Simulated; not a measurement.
# NiSe2: how the settings move a single-point run

How sensitive is a single-point run of NiSe2 to its settings? A reference run comes first, then six runs with altered input. The cell is built on a prototype (fluorite) and needn't be the phase found in nature.

Method: reference: DFT, PBE, plane waves, PAW.

1 further run of the same task is left out (it didn't finish).

### Step 1. The structure to begin with

It takes space group Fm-3m (No. 225, cubic). The conventional cell has a = 6.006 Å, b = 6.006 Å, c = 6.006 Å, α = 90.00°, β = 90.00°, γ = 90.00°. Ni (site symmetry m-3m) is surrounded by 8 Se at 2.60 Å. Around Se (site symmetry -43m) lie 4 Ni at 2.60 Å.

Coordinates:

```
CELL_PARAMETERS angstrom
0.00000 3.00283 3.00283
3.00283 0.00000 3.00283
3.00283 3.00283 0.00000
ATOMIC_POSITIONS crystal
Ni 0.00000 0.00000 0.00000
Se 0.25000 0.25000 0.25000
Se 0.75000 0.75000 0.75000
```

### Step 2. The reference run

input.yaml

```yaml
crystal:
  lattice:
    - [0.0, 3.0028279541, 3.0028279541]
    - [3.0028279541, 0.0, 3.0028279541]
    - [3.0028279541, 3.0028279541, 0.0]
  atoms:
    - { symbol: Ni, position: [0.0, 0.0, 0.0] }
    - { symbol: Se, position: [0.25, 0.25, 0.25] }
    - { symbol: Se, position: [0.75, 0.75, 0.75] }
kpoints:
  mp_grid: { grid: [6, 6, 6] }
hamiltonian:
  xc: pbe
scf:
  occupations: { method: fermi_dirac, width: 0.02 }
  n_extra_bands: 4
output:
  forces: true
  stress: true
  eigenvalues: true
  write_density: true
  write_potential: true
  elf: true
  volumetric_format: npy
```

Started as:

```
$ dft run input.yaml --threads 4 --pin off --max-ram 3686MiB --backend cpu --events-out ev --progress --plain --runs-dir out
```

Standard output, cut to the lines that bear on the results:

```text
Warning: RAYON_NUM_THREADS=4 ignored (pool sized by the plan → 4); use --threads N
scf.n_extra_bands = 4 over 25 filled bands (N_el = 50.0): the run solves 29 bands
[...]
Pseudopotentials: kind: paw
Pseudopotential: Ni, paw, valence charge 18, recommended cutoff 420 eV (normal), Ni.paw
Pseudopotential: Se, paw, valence charge 16, recommended cutoff 420 eV (normal), Se.paw
Functional definition: PBE
[...]
Crystal: 3 atoms, lattice volume = 54.153 Å³
Basis set: ecut = 420 eV, 1067 PW (Γ), exchange–correlation on 60×60×60 points (8 copies of the dense FFT grid, shifted against one another)
Bands: 29, of which v1, the nominal top of the filled ones, is band 25 counted from 1 (24 counted from 0)
Symmetry: 48 space group operations
Space group: Fm-3m (ITA 225), of the structure as read, at distance tolerance 3.8e-5 Å
k-points: 16 of 216
[...]
SCF iter   1: F=—  HF=-16777.687190 eV  |F-HF|=—  |Δ(HF+E_count)|=         —  Δρ=6.63e-3  dr2=2.76e-2  ethr=1.77e-3  ⟨swp⟩=5.1  Hψ=1657  notcnv=0
[...]
SCF iter   8: F=-16777.685206 eV  HF=-16777.685206 eV  |F-HF|=1.51e-9  |Δ(HF+E_count)|=   6.29e-8  Δρ=5.01e-6  dr2=8.65e-9  ethr=2.00e-10  ⟨swp⟩=7.8  Hψ=3267  notcnv=0
[...]
SCF converged after 8 iterations
Free energy (F): -16777.685206 eV
[...]
E sigma→0 (E₀):  -16777.681402 eV
Entropy (-TS):   -0.007608 eV (-2.536 meV/atom)
Fermi energy:    12.418280 eV
[...]
--- Forces (eV/Å), atoms counted from 1 ---
  atom   1  Ni    -0.00000000    -0.00000000     0.00000000
  atom   2  Se     0.00000000     0.00000000     0.00000000
  atom   3  Se     0.00000000     0.00000000    -0.00000000
[...]
--- Stress (GPa, compression-positive) ---
        1.369975      -0.000000      -0.000000
       -0.000000       1.369975      -0.000000
        0.000000      -0.000000       1.369975
  P = ⅓ Tr σ = 1.3700 GPa (13.700 kbar)
--- Band table (eV; the first three rows and the last of 16) ---
[...]
```

Wall time 0.83 s (4 threads of an Arm CPU, shared host); peak memory 0.35 GiB.

### Step 3. Variant: occupations.method cold, occupations.width 0.2

Edit input.yaml of step 2 so:

```diff
@@ -14,3 +14,3 @@
 scf:
-  occupations: { method: fermi_dirac, width: 0.02 }
+  occupations: { method: cold, width: 0.2 }
   n_extra_bands: 4
@@ -20,5 +20 @@
   eigenvalues: true
-  write_density: true
-  write_potential: true
-  elf: true
-  volumetric_format: npy
```

Started as:

```
$ dft run input.yaml --threads 4 --pin off --max-ram 3686MiB --backend cpu --events-out ev --progress --plain --runs-dir out
```

Standard output, cut to the lines that bear on the results:

```text
Warning: RAYON_NUM_THREADS=4 ignored (pool sized by the plan → 4); use --threads N
scf.n_extra_bands = 4 over 25 filled bands (N_el = 50.0): the run solves 29 bands
[...]
[... 4 set-up lines as earlier in the session ...]
[...]
Crystal: 3 atoms, lattice volume = 54.153 Å³
Basis set: ecut = 420 eV, 1067 PW (Γ), exchange–correlation on 60×60×60 points (8 copies of the dense FFT grid, shifted against one another)
Bands: 29, of which v1, the nominal top of the filled ones, is band 25 counted from 1 (24 counted from 0)
[... 2 set-up lines as earlier in the session ...]
k-points: 16 of 216
[...]
SCF converged after 8 iterations
Stability not checked: this state was not tested for a lower state beside it, because cold or Methfessel-Paxton smearing, or corrected tetrahedra, fill the levels in a way that the test cannot read (fill_not_monotonic; see scf.lower_state_search)
Free energy (F): -16777.693955 eV
[...]
E sigma→0 (E₀):  -16777.685340 eV
Entropy (-TS):   -0.025844 eV (-8.615 meV/atom)
Fermi energy:    12.441845 eV
[...]
--- Forces (eV/Å), atoms counted from 1 ---
  atom   1  Ni     0.00000000     0.00000000     0.00000000
  atom   2  Se     0.00000000    -0.00000000    -0.00000000
  atom   3  Se     0.00000000    -0.00000000     0.00000000
[...]
--- Stress (GPa, compression-positive) ---
        1.405149      -0.000000       0.000000
       -0.000000       1.405149      -0.000000
        0.000000       0.000000       1.405149
  P = ⅓ Tr σ = 1.4051 GPa (14.051 kbar)
--- Band table (eV; the first three rows and the last of 16) ---
[...]
```

It took 0.65 s on 4 threads of an Arm CPU, shared host; peak memory 0.35 GiB.

Changing the smearing moves the energy by -1.3 meV/atom (σ→0 values).

### Step 4. Changing settings: ecutrho_ratio 8

Edit input.yaml of step 2 so:

```diff
@@ -16,2 +16,3 @@
   n_extra_bands: 4
+  max_iter: 98
 output:
@@ -20,5 +21,3 @@
   eigenvalues: true
-  write_density: true
-  write_potential: true
-  elf: true
-  volumetric_format: npy
+basis:
+  ecutrho_ratio: 8
```

Started as:

```
$ dft run input.yaml --threads 4 --pin off --max-ram 3686MiB --backend cpu --events-out ev --progress --plain --runs-dir out
```

Standard output, cut to the lines that bear on the results:

```text
Warning: RAYON_NUM_THREADS=4 ignored (pool sized by the plan → 4); use --threads N
scf.n_extra_bands = 4 over 25 filled bands (N_el = 50.0): the run solves 29 bands
[...]
[... 4 set-up lines as earlier in the session ...]
[...]
Crystal: 3 atoms, lattice volume = 54.153 Å³
Basis set: ecut = 420 eV, 1067 PW (Γ), exchange–correlation on 90×90×90 points (8 copies of the dense FFT grid, shifted against one another)
Bands: 29, of which v1, the nominal top of the filled ones, is band 25 counted from 1 (24 counted from 0)
[... 2 set-up lines as earlier in the session ...]
k-points: 16 of 216
[...]
SCF iter   1: F=—  HF=-16777.687207 eV  |F-HF|=—  |Δ(HF+E_count)|=         —  Δρ=6.64e-3  dr2=2.76e-2  ethr=1.77e-3  ⟨swp⟩=5.1  Hψ=1657  notcnv=0
[...]
SCF iter   8: F=-16777.685179 eV  HF=-16777.685179 eV  |F-HF|=2.84e-10  |Δ(HF+E_count)|=   3.44e-8  Δρ=3.91e-6  dr2=6.77e-9  ethr=2.00e-10  ⟨swp⟩=4.2  Hψ=1876  notcnv=0
[...]
SCF converged after 8 iterations
Free energy (F): -16777.685179 eV
[...]
E sigma→0 (E₀):  -16777.681375 eV
Entropy (-TS):   -0.007608 eV (-2.536 meV/atom)
Fermi energy:    12.418273 eV
[...]
--- Forces (eV/Å), atoms counted from 1 ---
  atom   1  Ni     0.00000000    -0.00000000    -0.00000000
  atom   2  Se     0.00000000    -0.00000000     0.00000000
  atom   3  Se     0.00000000     0.00000000    -0.00000000
[...]
--- Stress (GPa, compression-positive) ---
        1.370022       0.000000      -0.000000
        0.000000       1.370022       0.000000
       -0.000000      -0.000000       1.370022
  P = ⅓ Tr σ = 1.3700 GPa (13.700 kbar)
--- Band table (eV; the first three rows and the last of 16) ---
[...]
```

Run time: 0.79 s. Hardware: 4 threads of an Arm CPU, shared host; peak memory 0.41 GiB.

Changing the numerical grids hardly moves the energy: 0.0 meV/atom.

### Step 5. A further run, with the input changed

Edit input.yaml of step 2 so:

```diff
@@ -16,2 +16,4 @@
   n_extra_bands: 4
+  convergence: { dr2_threshold: 0.0001 }
+  max_iter: 50
 output:
@@ -20,5 +22 @@
   eigenvalues: true
-  write_density: true
-  write_potential: true
-  elf: true
-  volumetric_format: npy
```

Started as:

```
$ dft run input.yaml --threads 4 --pin off --max-ram 3686MiB --backend cpu --events-out ev --progress --plain --runs-dir out
```

Standard output, cut to the lines that bear on the results:

```text
Warning: scf.convergence.dr2_threshold = 1e-4 eV is looser than this run's default, which is 1e-7 eV or tighter. The error in the forces grows as the threshold's square root, so leave the key out unless less accurate forces are enough
Warning: output.stress: scf.convergence.dr2_threshold = 1e-4 eV is looser than the 3e-10 eV advised for a printed stress (1e-10 eV for each atom of the cell: 3). What an SCF threshold leaves in a stress goes as its square root, and in the free energy as the threshold itself, and one [...]
Warning: RAYON_NUM_THREADS=4 ignored (pool sized by the plan → 4); use --threads N
scf.n_extra_bands = 4 over 25 filled bands (N_el = 50.0): the run solves 29 bands
[...]
[... 4 set-up lines as earlier in the session ...]
[...]
Crystal: 3 atoms, lattice volume = 54.153 Å³
Basis set: ecut = 420 eV, 1067 PW (Γ), exchange–correlation on 60×60×60 points (8 copies of the dense FFT grid, shifted against one another)
Bands: 29, of which v1, the nominal top of the filled ones, is band 25 counted from 1 (24 counted from 0)
[... 2 set-up lines as earlier in the session ...]
k-points: 16 of 216
[...]
SCF iter   1: F=—  HF=-16777.687190 eV  |F-HF|=—  |Δ(HF+E_count)|=         —  Δρ=6.63e-3  dr2=2.76e-2  ethr=1.77e-3  ⟨swp⟩=5.1  Hψ=1657  notcnv=0
[...]
SCF iter   6: F=-16777.685182 eV  HF=-16777.685207 eV  |F-HF|=2.57e-5  |Δ(HF+E_count)|=   3.81e-5  Δρ=2.51e-4  dr2=2.55e-5  ethr=2.00e-7  ⟨swp⟩=4.5  Hψ=2073  notcnv=0
[...]
SCF converged after 6 iterations
Free energy (F): -16777.685182 eV
[...]
E sigma→0 (E₀):  -16777.681386 eV
Entropy (-TS):   -0.007592 eV (-2.531 meV/atom)
Fermi energy:    12.417176 eV
[...]
--- Forces (eV/Å), atoms counted from 1 ---
  atom   1  Ni     0.00000000     0.00000000    -0.00000000
  atom   2  Se     0.00000000     0.00000000    -0.00000000
  atom   3  Se     0.00000000     0.00000000    -0.00000000
[...]
--- Stress (GPa, compression-positive) ---
        1.379672      -0.000000       0.000000
       -0.000000       1.379672       0.000000
        0.000000       0.000000       1.379672
  P = ⅓ Tr σ = 1.3797 GPa (13.797 kbar)
--- Band table (eV; the first three rows and the last of 16) ---
[...]
```

It took 0.65 s on 4 threads of an Arm CPU, shared host; peak memory 0.34 GiB.

### Step 6. A look at that input

The run converged and reported no error, with warnings (force scf threshold loose, published levels not confirmed, stress scf threshold loose). Its log warns: «scf.convergence.dr2_threshold = 1e-4 eV is looser than this run's default, which is 1e-7 eV or tighter. The error in the forces grows as the threshold's square root ...»

In the input, scf.convergence.dr2_threshold is 0.0001. With so loose a criterion, "converged" says little: forces and stress carry the leftover error to first order.

To undo it: delete scf.convergence.dr2_threshold (the default then holds).

With the changed convergence setting the energy agrees within 0.5 meV/atom.

### Step 7. Changing settings: occupations.method tetrahedron, width left out

Edit input.yaml of step 2 so:

```diff
@@ -14,3 +14,3 @@
 scf:
-  occupations: { method: fermi_dirac, width: 0.02 }
+  occupations: { method: tetrahedron }
   n_extra_bands: 4
@@ -20,5 +20 @@
   eigenvalues: true
-  write_density: true
-  write_potential: true
-  elf: true
-  volumetric_format: npy
```

Started as:

```
$ dft run input.yaml --threads 4 --pin off --max-ram 3686MiB --backend cpu --events-out ev --progress --plain --runs-dir out
```

Standard output, cut to the lines that bear on the results:

```text
Warning: output.forces, output.stress, relax.cell or npt_langevin: where a Kohn–Sham band that disperses or a degenerate level is filled in part under the method tetrahedron, the forces or the stress that this run publishes need not agree with its energy (scf.occupations.method in the [...]
Warning: RAYON_NUM_THREADS=4 ignored (pool sized by the plan → 4); use --threads N
scf.n_extra_bands = 4 over 25 filled bands (N_el = 50.0): the run solves 29 bands
[...]
[... 4 set-up lines as earlier in the session ...]
[...]
Crystal: 3 atoms, lattice volume = 54.153 Å³
Basis set: ecut = 420 eV, 1067 PW (Γ), exchange–correlation on 60×60×60 points (8 copies of the dense FFT grid, shifted against one another)
Bands: 29, of which v1, the nominal top of the filled ones, is band 25 counted from 1 (24 counted from 0)
[... 1 set-up line as earlier in the session ...]
[...]
SCF iter   1: F=—  HF=-16777.688607 eV  |F-HF|=—  |Δ(HF+E_count)|=         —  Δρ=4.82e-3  dr2=1.67e-2  ethr=1.77e-3  ⟨swp⟩=5.1  Hψ=1658  notcnv=0
[...]
SCF iter   9: F=-16777.686213 eV  HF=-16777.686213 eV  |F-HF|=7.94e-9  |Δ(HF+E_count)|=   1.46e-5  Δρ=8.22e-6  dr2=2.88e-8  ethr=2.00e-10  ⟨swp⟩=3.2  Hψ=1960  notcnv=0
[...]
SCF converged after 9 iterations
Stability not checked: this state was not tested for a lower state beside it, because cold or Methfessel-Paxton smearing, or corrected tetrahedra, fill the levels in a way that the test cannot read (fill_not_monotonic; see scf.lower_state_search)
Free energy (F): -16777.686213 eV
[...]
E sigma→0 (E₀):  -16777.686213 eV
Entropy (-TS):   -0.003293 eV (-1.098 meV/atom)
Fermi energy:    12.476256 eV
[...]
--- Forces (eV/Å), atoms counted from 1 ---
  atom   1  Ni     0.00000000    -0.00000000    -0.00000000
  atom   2  Se     0.00000000     0.00000000    -0.00000000
  atom   3  Se     0.00000000    -0.00000000     0.00000000
[...]
--- Stress (GPa, compression-positive) ---
        1.452002       0.000000       0.000000
        0.000000       1.452002      -0.000000
        0.000000       0.000000       1.452002
  P = ⅓ Tr σ = 1.4520 GPa (14.520 kbar)
--- Band table (eV; the first three rows and the last of 16) ---
[...]
```

Wall time 0.69 s (4 threads of an Arm CPU, shared host); peak memory 0.34 GiB.

Changing the smearing moves the energy by -1.6 meV/atom (σ→0 values).

### Step 8. Changed: preconditioner none

Edit input.yaml of step 2 so:

```diff
@@ -16,2 +16,3 @@
   n_extra_bands: 4
+  mixing: { preconditioner: none }
 output:
@@ -20,5 +21 @@
   eigenvalues: true
-  write_density: true
-  write_potential: true
-  elf: true
-  volumetric_format: npy
```

Started as:

```
$ dft run input.yaml --threads 4 --pin off --max-ram 3686MiB --backend cpu --events-out ev --progress --plain --runs-dir out
```

Standard output, cut to the lines that bear on the results:

```text
Warning: RAYON_NUM_THREADS=4 ignored (pool sized by the plan → 4); use --threads N
scf.n_extra_bands = 4 over 25 filled bands (N_el = 50.0): the run solves 29 bands
[...]
[... 4 set-up lines as earlier in the session ...]
[...]
Crystal: 3 atoms, lattice volume = 54.153 Å³
Basis set: ecut = 420 eV, 1067 PW (Γ), exchange–correlation on 60×60×60 points (8 copies of the dense FFT grid, shifted against one another)
Bands: 29, of which v1, the nominal top of the filled ones, is band 25 counted from 1 (24 counted from 0)
[... 2 set-up lines as earlier in the session ...]
k-points: 16 of 216
[...]
SCF iter   1: F=—  HF=-16777.687190 eV  |F-HF|=—  |Δ(HF+E_count)|=         —  Δρ=6.63e-3  dr2=2.76e-2  ethr=1.77e-3  ⟨swp⟩=5.1  Hψ=1657  notcnv=0
[...]
SCF iter   8: F=-16777.685206 eV  HF=-16777.685206 eV  |F-HF|=1.82e-11  |Δ(HF+E_count)|=   1.09e-9  Δρ=2.33e-7  dr2=1.11e-11  ethr=1.98e-12  ⟨swp⟩=2.0  Hψ=1363  notcnv=0
[...]
SCF converged after 8 iterations
Free energy (F): -16777.685206 eV
[...]
E sigma→0 (E₀):  -16777.681402 eV
Entropy (-TS):   -0.007608 eV (-2.536 meV/atom)
Fermi energy:    12.418229 eV
[...]
--- Forces (eV/Å), atoms counted from 1 ---
  atom   1  Ni     0.00000000    -0.00000000    -0.00000000
  atom   2  Se    -0.00000000     0.00000000    -0.00000000
  atom   3  Se    -0.00000000     0.00000000    -0.00000000
[...]
--- Stress (GPa, compression-positive) ---
        1.370133       0.000000       0.000000
        0.000000       1.370133       0.000000
       -0.000000       0.000000       1.370133
  P = ⅓ Tr σ = 1.3701 GPa (13.701 kbar)
--- Band table (eV; the first three rows and the last of 16) ---
[...]
```

Wall time 0.68 s (4 threads of an Arm CPU, shared host); peak memory 0.34 GiB.

Energy and cycle count are those of the reference, so the change (mixing) left the result and the number of cycles as they were.

### Step 9. Changed: preconditioner kerker

Edit input.yaml of step 2 so:

```diff
@@ -16,2 +16,3 @@
   n_extra_bands: 4
+  mixing: { preconditioner: kerker }
 output:
@@ -20,5 +21 @@
   eigenvalues: true
-  write_density: true
-  write_potential: true
-  elf: true
-  volumetric_format: npy
```

Started as:

```
$ dft run input.yaml --threads 4 --pin off --max-ram 3686MiB --backend cpu --events-out ev --progress --plain --runs-dir out
```

Standard output, cut to the lines that bear on the results:

```text
Warning: RAYON_NUM_THREADS=4 ignored (pool sized by the plan → 4); use --threads N
scf.n_extra_bands = 4 over 25 filled bands (N_el = 50.0): the run solves 29 bands
[...]
[... 4 set-up lines as earlier in the session ...]
[...]
Crystal: 3 atoms, lattice volume = 54.153 Å³
Basis set: ecut = 420 eV, 1067 PW (Γ), exchange–correlation on 60×60×60 points (8 copies of the dense FFT grid, shifted against one another)
Bands: 29, of which v1, the nominal top of the filled ones, is band 25 counted from 1 (24 counted from 0)
[... 2 set-up lines as earlier in the session ...]
k-points: 16 of 216
[...]
SCF iter   1: F=—  HF=-16777.687190 eV  |F-HF|=—  |Δ(HF+E_count)|=         —  Δρ=6.63e-3  dr2=2.76e-2  ethr=1.77e-3  ⟨swp⟩=5.1  Hψ=1657  notcnv=0
[...]
SCF iter   9: F=-16777.685206 eV  HF=-16777.685206 eV  |F-HF|=8.15e-9  |Δ(HF+E_count)|=   2.01e-7  Δρ=8.54e-6  dr2=3.50e-8  ethr=2.00e-10  ⟨swp⟩=4.1  Hψ=1949  notcnv=0
[...]
SCF converged after 9 iterations
Free energy (F): -16777.685206 eV
[...]
E sigma→0 (E₀):  -16777.681401 eV
Entropy (-TS):   -0.007608 eV (-2.536 meV/atom)
Fermi energy:    12.418193 eV
[...]
--- Forces (eV/Å), atoms counted from 1 ---
  atom   1  Ni     0.00000000     0.00000000     0.00000000
  atom   2  Se     0.00000000     0.00000000    -0.00000000
  atom   3  Se     0.00000000    -0.00000000     0.00000000
[...]
--- Stress (GPa, compression-positive) ---
        1.369827      -0.000000      -0.000000
        0.000000       1.369827       0.000000
       -0.000000       0.000000       1.369827
  P = ⅓ Tr σ = 1.3698 GPa (13.698 kbar)
--- Band table (eV; the first three rows and the last of 16) ---
[...]
```

Run time: 0.68 s. Hardware: 4 threads of an Arm CPU, shared host; peak memory 0.34 GiB.

With the changed mixing the energy agrees within 0.5 meV/atom.

### Step 10. All runs together

```
                                              run     ending        energy change  pressure (GPa)  gap (eV)  force (eV/Å)  cycles    time
                                        reference  converged                    0             1.4      0.00          0.00       8  0.83 s
1: occupations.method cold, occupations.width 0.2  converged  -1.3 meV/atom (σ→0)             1.4      0.00          0.00       8  0.65 s
                               2: ecutrho_ratio 8  converged         0.0 meV/atom             1.4      0.00          0.00       8  0.79 s
                          3: dr2_threshold 0.0001  converged         0.0 meV/atom             1.4      0.00          0.00       6  0.65 s
4: occupations.method tetrahedron, width left out  converged  -1.6 meV/atom (σ→0)             1.5      0.00          0.00       9  0.69 s
                           5: preconditioner none  converged         0.0 meV/atom             1.4      0.00          0.00       8  0.68 s
                         6: preconditioner kerker  converged         0.0 meV/atom             1.4      0.00          0.00       9  0.68 s
```

Times don't compare one to one where runs were asked for different outputs or read a saved state (see the inputs); cycles may leave out searches for a lower state.

Residual by cycle in the longest SCF loop of each run; runs are numbered as in the table. The quantity is the density residual dr2, in eV.

```
cycle  reference    run 1    run 2    run 3    run 4    run 5    run 6
    1     0.0276   0.0199   0.0276   0.0276   0.0167   0.0276   0.0276
    2    0.00808   0.0031  0.00815  0.00808   0.0483    0.873   0.0962
    3     7.9e-4  0.00113   8.0e-4   7.9e-4  0.00311  0.00115  0.00359
    4     8.2e-4   2.5e-5   7.6e-4   8.2e-4   5.7e-4   4.9e-4  0.00103
    5     5.5e-4   1.1e-5   4.9e-4   5.5e-4   3.6e-5   1.1e-4   5.1e-5
    6     2.6e-5   5.3e-6   2.4e-5   2.5e-5   5.5e-5   6.1e-6   6.6e-5
    7     6.8e-7   1.9e-7   6.2e-7        -   1.5e-6  9.9e-10   1.7e-6
    8     8.6e-9   5.9e-9   6.8e-9        -   2.4e-6  1.1e-11   2.3e-6
    9          -        -        -        -   2.9e-8        -   3.5e-8
```

The reference has no spin polarisation; with Ni present, a magnetic state may lie lower.
